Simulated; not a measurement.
CH7AsBN, SMILES BCN[AsH2]: vertical energies of changing the electron count, run with the Python package of the program (0.2.0).

The script, `run_ip.py`:
```python
# -*- coding: utf-8 -*-
"""Vertical ionisation energy and electron affinity of CH7AsBN."""

import dft as az


def single_point(molecule, charge=0, unpaired=0):
    calc = (
        molecule.calculation()
        .basis(gaussian="def2-SVPD")  # the orbital basis, by name
        .functional("pbe", dispersion="d4")
    )
    if charge:
        calc = calc.charge(charge)
    if unpaired:
        calc = calc.spin("collinear", total=unpaired)
    return calc.run().report["free_energy_ev"]

geometry_ang = [
    ("B", (-0.7592, 1.7379, 0.3644)),
    ("C", (-0.3876, 0.2609, 0.5659)),
    ("N", (-0.0521, -0.3422, -0.7246)),
    ("As", (0.3875, -2.1905, -0.4264)),
    ("H", (-0.7906, 2.2602, -0.743)),
    ("H", (-1.1423, 2.4509, 1.2776)),
    ("H", (0.4995, 0.2258, 1.2786)),
    ("H", (-1.2123, -0.2554, 1.0021)),
    ("H", (0.8875, 0.0946, -0.9899)),
    ("H", (0.9321, -2.3732, -1.8262)),
    ("H", (1.7028, -1.926, 0.2421)),
]
mol = az.Crystal.molecule()
for symbol, xyz in geometry_ang:
    mol = mol.atom(symbol, xyz)

# delta-SCF style differences, no relaxation
parent = single_point(mol, 0, 0)
cation = single_point(mol, 1, 1)
print(f"E(N)   = {parent:.5f} eV")
print(f"E(N-1) = {cation:.5f} eV  (1 unpaired)")
print(f"vertical ionisation energy {cation - parent:.3f} eV")
anion = single_point(mol, -1, 1)
print(f"E(N+1) = {anion:.5f} eV  (1 unpaired)")
print(f"vertical electron affinity {parent - anion:.3f} eV" + ("" if anion < parent else " (unbound in this basis)"))
print(f"fundamental gap IP - EA = {cation + anion - 2 * parent:.3f} eV")
```

What does it cost to change the electron count at this fixed geometry?

At this unrelaxed geometry removing an electron costs 8.97 eV and an added one is unbound in this basis (by 0.08 eV).

The output:

`python run_ip.py` gives:
```text
E(N)   = -64133.74618 eV
E(N-1) = -64124.77119 eV  (1 unpaired)
vertical ionisation energy 8.975 eV
E(N+1) = -64133.66632 eV  (1 unpaired)
vertical electron affinity -0.080 eV (unbound in this basis)
fundamental gap IP - EA = 9.055 eV
```

What to keep in mind:
- Total energies depend on the basis set; only differences at equal settings carry meaning.
- The geometry is a force-field or estimated start, not a minimum of this method, and the basis set is short of its limit. All parts are taken at fixed geometry, without zero-point energy. At an unrelaxed start these energies can be a whole eV from those at the minimum, and a small affinity can change sign.
- A negative electron affinity means that the anion is unbound here; its size hangs on the basis and tends to about zero as the basis grows, and so does its part in any gap built on it.
- The whole script took 110 s on 1 thread of Arm Neoverse N1 (shared host), peak memory 0.5 GiB.
